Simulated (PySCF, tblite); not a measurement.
# C7H11GeNO: geometry, infrared bands and NMR shifts

Wanted: the infrared bands and NMR shifts of C7H11GeNO (`N#C[C@@H]1C[CH2][GeH2][C@]12C[C@@H]2O`), by calculation.

Computed with tblite 0.8.0 and PySCF 2.14.0, with density-fitted response routines of our own, on a single molecule in the gas phase. Atoms are numbered from 0 throughout.

### Step 1. The starting structure

21 atoms, charge 0, multiplicity 1; geometry from: force field or distance geometry start.

Bonds of the start (Å): N0–C1 1.14, C1–C2 1.49, C2–C3 1.54, C3–C4 1.55, C4–Ge5 1.93, Ge5–C6 1.92, C6–C7 1.53, C7–C8 1.54, C8–O9 1.39, C6–C2 1.52, C8–C6 1.53, C2–H10 1.11, C3–H11 1.12, C3–H12 1.10, C4–H13 1.10, C4–H14 1.12, Ge5–H15 1.56, Ge5–H16 1.55, C7–H17 1.11, C7–H18 1.11, C8–H19 1.11, O9–H20 0.99.

### Step 2. Optimising the geometry with GFN2-xTB

What the job is given:

```
{"job": {"kind": "relax", "xc": "GFN2-xTB", "basis": "xTB"}, "charge": 0, "multiplicity": 1}
N     -1.428300     2.284400    -1.879200
C     -1.002400     1.280800    -1.535600
C     -0.428800    -0.013700    -1.073500
C     -1.572400    -0.920400    -0.576400
C     -1.998800    -0.539000     0.866300
Ge    -0.398700     0.018900     1.788700
C      0.511000     0.216600     0.103800
C      1.684500     1.188000     0.001300
C      1.942200    -0.324400     0.063400
O      2.334400    -0.851600    -1.164600
H      0.060400    -0.490700    -1.945000
H     -1.195500    -1.976400    -0.544100
H     -2.453300    -0.906300    -1.242400
H     -2.470800    -1.394600     1.376800
H     -2.708600     0.326400     0.823300
H     -0.588200     1.376500     2.528800
H      0.215400    -1.127800     2.635900
H      1.825100     1.629200    -1.007500
H      1.927000     1.727100     0.940100
H      2.411800    -0.698100     1.002800
H      3.325200    -0.788000    -1.163400
```

On the command line:

```bash
$ OMP_NUM_THREADS=1 python probes_run.py task.json out
```

This one command runs all jobs of the session in turn.

Output:

```text
step      E/eV     max force
  0    -800.41565    1.758
  1    -800.61247    2.225
  2    -800.61924    5.141
  3    -800.75044    0.650
  4    -800.78569    0.543
  5    -800.83784    0.482
  6    -800.85641    0.436
  7    -800.87366    0.255
  8    -800.88229    0.269
  9    -800.89064    0.223
 10    -800.89581    0.142
 11    -800.89950    0.121
 12    -800.90258    0.151
 13    -800.90630    0.177
 14    -800.91038    0.184
 15    -800.91385    0.135
 16    -800.91635    0.137
 17    -800.91872    0.120
 18    -800.92155    0.123
 19    -800.92463    0.136
 20    -800.92751    0.102
 21    -800.93015    0.119
 22    -800.93305    0.126
 23    -800.93637    0.129
 24    -800.93928    0.120
 25    -800.94109    0.083
 26    -800.94219    0.077
 27    -800.94308    0.080
 28    -800.94387    0.067
 29    -800.94447    0.052
 30    -800.94487    0.049
 31    -800.94523    0.049
 32    -800.94567    0.059
 33    -800.94623    0.073
 34    -800.94684    0.069
 35    -800.94739    0.054
 36    -800.94786    0.055
 37    -800.94827    0.048
 38    -800.94866    0.052
 39    -800.94906    0.050
 40    -800.94943    0.047
 41    -800.94975    0.045
 42    -800.95000    0.034
 43    -800.95020    0.032
 44    -800.95039    0.030
 45    -800.95059    0.037
 46    -800.95078    0.043
 47    -800.95091    0.032
 48    -800.95099    0.020
 49    -800.95105    0.019
 50    -800.95110    0.018
 51    -800.95115    0.021
 52    -800.95120    0.017
 53    -800.95124    0.019
 54    -800.95128    0.017
 55    -800.95134    0.023
 56    -800.95139    0.021
 57    -800.95143    0.012
 58    -800.95146    0.012
 59    -800.95148    0.010
 60    -800.95150    0.013
 61    -800.95153    0.012
 62    -800.95155    0.010
 63    -800.95156    0.008
```

The steps of the relaxation: (not every step is listed)

```csv
step,energy from step 0 (eV),largest force (eV/Å)
0,0.0000,1.7581
1,-0.1968,2.2251
2,-0.2036,5.1409
3,-0.3348,0.6497
4,-0.3700,0.5431
5,-0.4222,0.4824
6,-0.4408,0.4365
7,-0.4580,0.2555
8,-0.4666,0.2691
13,-0.4906,0.1774
18,-0.5059,0.1226
23,-0.5207,0.1286
28,-0.5282,0.0668
33,-0.5306,0.0734
38,-0.5330,0.0519
43,-0.5345,0.0315
48,-0.5353,0.0201
53,-0.5356,0.0193
58,-0.5358,0.0117
59,-0.5358,0.0103
60,-0.5358,0.0132
61,-0.5359,0.0116
62,-0.5359,0.0100
63,-0.5359,0.0085
```

Distances of close pairs at the start and the end, largest changes first:

```csv
bond,before (Å),after (Å),change (Å)
Ge5–H15,1.558,1.503,-0.055
C4–Ge5,1.929,1.982,+0.052
C1–C2,1.489,1.441,-0.049
Ge5–H16,1.552,1.506,-0.047
Ge5–C6,1.925,1.967,+0.042
C7–C8,1.535,1.497,-0.039
O9–H20,0.993,0.964,-0.029
C4–H14,1.120,1.091,-0.029
```

The final coordinates are the input of the step that follows.

### Step 3. Infrared spectrum with GFN2-xTB

What the job is given:

```
{"job": {"kind": "ir", "xc": "GFN2-xTB", "basis": "xTB"}, "charge": 0, "multiplicity": 1}
N     -1.454050     2.260360    -1.638304
C     -0.992751     1.248688    -1.368623
C     -0.405565    -0.013478    -0.996781
C     -1.501365    -0.989034    -0.537739
C     -2.089829    -0.507050     0.789414
Ge    -0.482416     0.031160     1.815679
C      0.565488     0.212297     0.160967
C      1.710828     1.170964    -0.029797
C      1.968941    -0.302620     0.016245
O      2.301369    -0.985635    -1.151216
H      0.127853    -0.420723    -1.863170
H     -1.036985    -1.968954    -0.401970
H     -2.275186    -1.079199    -1.303448
H     -2.698164    -1.281634     1.252023
H     -2.728185     0.361713     0.621601
H     -0.571507     1.308519     2.602764
H      0.092415    -1.023209     2.724032
H      1.794788     1.661676    -0.989999
H      2.020583     1.781403     0.806501
H      2.449504    -0.703453     0.909711
H      3.195314    -0.744848    -1.418359
```

Output:

```text
mode    cm-1     km/mol
  1      38.3      3.29
  2     105.2      6.27
  3     121.0      2.26
  4     134.7      1.37
  5     181.7      2.59
  6     230.0    105.36
  7     244.9     35.38
  8     271.0     14.80
  9     309.6      9.04
 10     354.0      3.20
 11     415.7      9.98
 12     425.1     30.85
 13     452.0      7.93
 14     525.8     16.23
 15     570.4     21.00
 16     573.4      5.32
 17     592.9     53.53
 18     604.8    137.79
 19     640.7     48.16
 20     782.8     50.88
 21     830.8    182.93
 22     840.1     31.62
 23     881.4      3.14
 24     898.2      8.54
 25     938.3      4.74
 26     966.5      4.74
 27     992.9     28.82
 28    1017.4     19.59
 29    1044.7      3.33
 30    1067.7      3.45
 31    1082.2      4.68
 32    1103.4      3.96
 33    1113.9      1.59
 34    1160.7     55.65
 35    1173.3      1.28
 36    1214.6     24.44
 37    1226.8     92.22
 38    1245.0      0.61
 39    1269.2      3.84
 40    1290.9      7.52
 41    1321.8      1.06
 42    1384.0     24.55
 43    1451.0      1.61
 44    1456.6     16.15
 45    1480.7      2.22
 46    1946.3    250.78
 47    2015.0    457.80
 48    2400.9    194.08
 49    2929.1      9.24
 50    2932.5     55.10
 51    2960.4     16.55
 52    2970.8     50.83
 53    2975.2     38.37
 54    2999.9     28.76
 55    3063.3     19.76
 56    3077.5     24.48
 57    3533.2     10.54
```

Which atoms move in the most intense modes:

```csv
cm⁻¹,km/mol,atoms
230,105.4,"H20 62 %, O9 11 %"
605,137.8,"H16 53 %, H15 17 %"
831,182.9,"H16 47 %, H15 42 %"
1161,55.6,"C8 28 %, O9 16 %, C6 11 %"
1227,92.2,H20 57 %
1946,250.8,"H16 62 %, H15 37 %"
2015,457.8,"H15 62 %, H16 37 %"
2401,194.1,"C1 60 %, N0 39 %"
```

### Step 4. Shielding tensors: PBE0/pcSseg-1

The job, as its differences from that of step 3:

```diff
@@ -1,2 +1,2 @@
-{"job": {"kind": "ir", "xc": "GFN2-xTB", "basis": "xTB"}, "charge": 0, "multiplicity": 1}
+{"job": {"kind": "nmr", "xc": "PBE0", "basis": "pcSseg-1"}, "charge": 0, "multiplicity": 1}
 N     -1.454050     2.260360    -1.638304
```

Method: GIAO PBE0/pcSseg-1 NMR shielding, non-relativistic, gas phase.

Output:

```text
coarse grid: 81168 points
cycle   1  E = -2479.1470828444  dE =  9.364e-01  |g| = 1.099e+00  |ddm| = 4.384e+00
cycle   2  E = -2478.9762954921  dE =  1.708e-01  |g| = 1.412e+00  |ddm| = 1.734e+00
cycle   3  E = -2479.2675165129  dE = -2.912e-01  |g| = 3.552e-01  |ddm| = 1.239e+00
cycle   4  E = -2479.2909474058  dE = -2.343e-02  |g| = 1.221e-01  |ddm| = 3.039e-01
cycle   5  E = -2479.2937814133  dE = -2.834e-03  |g| = 2.713e-02  |ddm| = 1.096e-01
cycle   6  E = -2479.2939090224  dE = -1.276e-04  |g| = 5.926e-03  |ddm| = 2.655e-02
cycle   7  E = -2479.2939147632  dE = -5.741e-06  |g| = 1.280e-03  |ddm| = 6.283e-03
final grid: 172792 points
cycle   8  E = -2479.2938986320  dE = -7.366e-08  |g| = 1.458e-03  |ddm| = 5.029e-03
cycle   9  E = -2479.2938982854  dE =  3.466e-07  |g| = 1.974e-03  |ddm| = 3.036e-03
cycle  10  E = -2479.2938990958  dE = -8.104e-07  |g| = 2.679e-04  |ddm| = 1.787e-03
cycle  11  E = -2479.2938991097  dE = -1.393e-08  |g| = 1.054e-04  |ddm| = 2.921e-04
cycle  12  E = -2479.2938991119  dE = -2.237e-09  |g| = 1.357e-05  |ddm| = 8.226e-05
cycle  13  E = -2479.2938991119  dE = -2.274e-11  |g| = 4.653e-06  |ddm| = 1.485e-05
converged SCF energy = -2479.2938991119

GIAO shielding tensors (ppm)
atom      isotropic    diamagn.    paramagn.     s11        s22        s33       span
  0 N      -28.701     341.353    -370.054   -203.775   -177.355    295.026    498.801
  1 C       58.924     261.879    -202.955    -64.411    -52.150    293.333    357.744
  2 C      155.026     244.904     -89.878    135.157    160.570    169.352     34.195
  3 C      150.608     246.395     -95.787    128.060    153.551    170.213     42.153
  4 C      173.873     251.378     -77.504    153.599    175.892    192.128     38.530
  5 Ge    1421.903    2753.886   -1331.984   1316.982   1383.728   1564.998    248.015
  6 C      163.623     251.940     -88.317    136.447    145.863    208.559     72.112
  7 C      165.866     252.108     -86.242    142.253    159.468    195.877     53.623
  8 C      125.875     245.665    -119.790     91.706    107.037    178.883     87.177
  9 O      288.431     386.804     -98.373    268.390    284.186    312.718     44.328
 10 H       28.515      29.993      -1.478     23.400     28.108     34.037     10.637
 11 H       29.968      30.678      -0.710     25.200     27.883     36.821     11.621
 12 H       29.310      29.084       0.226     23.704     26.985     37.241     13.537
 13 H       30.261      28.840       1.422     24.669     26.754     39.360     14.691
 14 H       29.895      30.214      -0.318     25.444     26.676     37.564     12.120
 15 H       27.463      29.455      -1.993     20.752     21.941     39.694     18.942
 16 H       27.702      29.404      -1.702     20.717     22.564     39.826     19.108
 17 H       30.892      31.940      -1.048     25.606     28.863     38.206     12.599
 18 H       30.661      31.981      -1.320     24.084     28.068     39.830     15.746
 19 H       27.967      31.280      -3.313     20.607     28.836     34.457     13.850
 20 H       30.303      29.570       0.734     20.548     26.112     44.250     23.703
```

It took 2.6 min on 1 thread of Arm Neoverse N1, shared host; peak memory 1.2 GiB.

The references, computed at this level on geometries of the same kind, shield at (ppm): 1H TMS 31.72, 13C TMS 186.9, 15N NH3 267.7, 17O H2O 336.1, 73Ge GeMe4 1331. Their shielding less the atom's gives the shift. The references are single molecules in the gas phase, so shifts against H2O, NH3, PH3, H3PO4 or CFCl3 are not on the usual liquid scales and can be off by tens of ppm.

```csv
atoms,environment,σ (ppm),δ (ppm)
C1,nitrile carbon,58.9,128.0
C8,three-membered-ring carbon,125.9,61.0
C3,sp3 CH2 in a ring,150.6,36.3
C2,sp3 CH α to a nitrile,155.0,31.9
C6,three-membered-ring carbon,163.6,23.3
C7,three-membered-ring carbon,165.9,21.1
C4,sp3 CH2 bonded to Ge,173.9,13.1
H15,"hydrogen on a germanium bonded to 2 C, in a 5-membered ring",27.46,4.25
H16,"hydrogen on a germanium bonded to 2 C, in a 5-membered ring",27.70,4.01
H19,hydrogen on a three-membered-ring carbon,27.97,3.75
H10,hydrogen on an sp3 CH α to a nitrile,28.51,3.20
H12,hydrogen on an sp3 CH2 in a ring,29.31,2.41
H14,hydrogen on an sp3 CH2 bonded to Ge,29.90,1.82
H11,hydrogen on an sp3 CH2 in a ring,29.97,1.75
H13,hydrogen on an sp3 CH2 bonded to Ge,30.26,1.46
H20,hydrogen on an alcohol oxygen,30.30,1.41
H18,hydrogen on a three-membered-ring carbon,30.66,1.06
H17,hydrogen on a three-membered-ring carbon,30.89,0.83
N0,nitrile nitrogen,-28.7,296.4
Ge5,"germanium bonded to 2 C, 2 H, in a 5-membered ring",1422,-91
O9,alcohol oxygen,288.4,47.6
```

The run also stored atomic charges by several schemes (e):

```csv
atoms,Mulliken,IAO,Hirshfeld,ESP fit
N0,-0.26,-0.26,-0.24,-0.50
C1,0.16,0.14,0.09,0.41
C2,-0.23,-0.15,-0.01,-0.21
C3,-0.12,-0.24,-0.06,-0.07
C4,-0.47,-0.50,-0.15,-0.36
Ge5,0.57,0.61,0.34,0.32
C6,-0.64,-0.23,-0.08,0.17
C7,-0.09,-0.31,-0.10,-0.56
C8,0.16,0.07,0.02,0.21
O9,-0.43,-0.54,-0.21,-0.63
```

Mayer bond orders: N0–C1 3.06, C1–C2 0.96, C2–C3 1.02, C3–C4 1.00, C4–Ge5 0.95, Ge5–C6 0.79, C6–C7 0.92, C7–C8 0.96, C8–O9 0.98, C6–C2 0.95, C8–C6 0.90.

Ring of atoms C2, C3, C4, Ge5, C6: NICS(0) -5.0, NICS(1) -3.4, NICS(1)zz -1.9 ppm (means of both faces).

Ring of atoms C6, C7, C8: NICS(0) -41.0, NICS(1) -8.0, NICS(1)zz -18.4 ppm (means of both faces; NICS(1) differs between them: -9.3 and -6.7).

The two faces differ (NICS(1)zz -14.5 and -22.3 ppm).

In rings of three or four atoms NICS is ruled by the nearby σ bonds, so it says little on aromaticity.

The fields below are evaluated on a grid from the run's orbitals.

Frontier orbitals at PBE0/pcSseg-1, with the share of their density that lies nearest to each atom:

```csv
orbital,energy (eV),lies on
HOMO,-7.64,"O9 20 %; C7 18 %; C6, C8 about 13 % each"
LUMO,0.51,"Ge5 17 %; H15, H16 about 15 % each; H18, H19 about 9 % each"
```

ELF in a plane through or near 7 of the atoms.

Ten even steps from ' ' (0.00) to '@' (1.00):
```
                                                        
                                                        
                                                        
                                                        
                          ..                            
                      ++@@@@++    --@@@@%%..            
              ..--::  ++@@@@%%....%%@@@@@@++            
        --****++####::..@@@@##++++##@@@@%%..            
        ##%%@@##%%%%--  ..--==##--@@--++..              
        ::++++==####====--::..--==++%%**----::          
              ::++..==%%##==..  ::++****%%@@%%--        
              ++%%##****++==::....==++%%@@@@@@##        
            --@@@@@@%%::..::::::------++@@@@@@==        
            --@@@@@@**    ==####**--......::..          
              ::**--    --@@@@@@@@##..                  
                        **@@@@@@@@%%::                  
                        ==@@@@@@@@##..                  
                          ::++**--..                    
                                                        
                                                        
```
The map spans 11.7 Å across and 10.7 Å up, centred on the molecule. Atoms in the plane (x, y in Å): C3 (1.5, 0.8), C8 (-1.9, -0.4), H10 (-0.4, 1.8), H12 (2.1, 1.6), H13 (3.0, -0.8), H16 (0.5, -2.7), H19 (-2.1, -1.4).

On the surface of density 0.002 e/bohr³ the electrostatic potential runs from -1.87 V near N0 to 2.15 V near H20.

### Step 5. Outcome

| quantity | value |
| --- | --- |
| strongest single infrared mode (GFN2-xTB) | 2015 cm⁻¹, 458 km/mol |
| zero-point energy (GFN2-xTB) | 99.8 kcal/mol |
| 13C shifts against TMS (PBE0/pcSseg-1) | 128.0, 61.0, 36.3, 31.9, 23.3, 21.1, 13.1 ppm |
| 1H shifts against TMS (PBE0/pcSseg-1) | 4.25, 4.01, 3.75, 3.20, 2.41, 1.82, 1.75, 1.46, 1.41, 1.06, 0.83 ppm |
| 15N shifts against NH3 (PBE0/pcSseg-1) | 296.4 ppm |
| 73Ge shifts against GeMe4 (PBE0/pcSseg-1) | -91 ppm |
| 17O shifts against H2O (PBE0/pcSseg-1) | 47.6 ppm |
| surface potential, least and greatest | -1.87 V and 2.15 V |

In words: Relaxing lowered the energy by 0.536 eV in 63 steps; the close pair that moved most is Ge5–H15, from 1.558 to 1.503 Å. All 57 modes are real, so the xTB geometry is a minimum. The strongest single mode, at 2015 cm⁻¹, moves mainly H15 and H16. Unscaled tight-binding wavenumbers are off by several per cent, some by more. Its intensities can rank the bands wrongly. At PBE0/pcSseg-1: Shielding is most anisotropic at N0 (span 499 ppm, paramagnetic term -370 ppm). Spin-orbit coupling is left out, which matters for shieldings and couplings at and beside the heavy atoms.
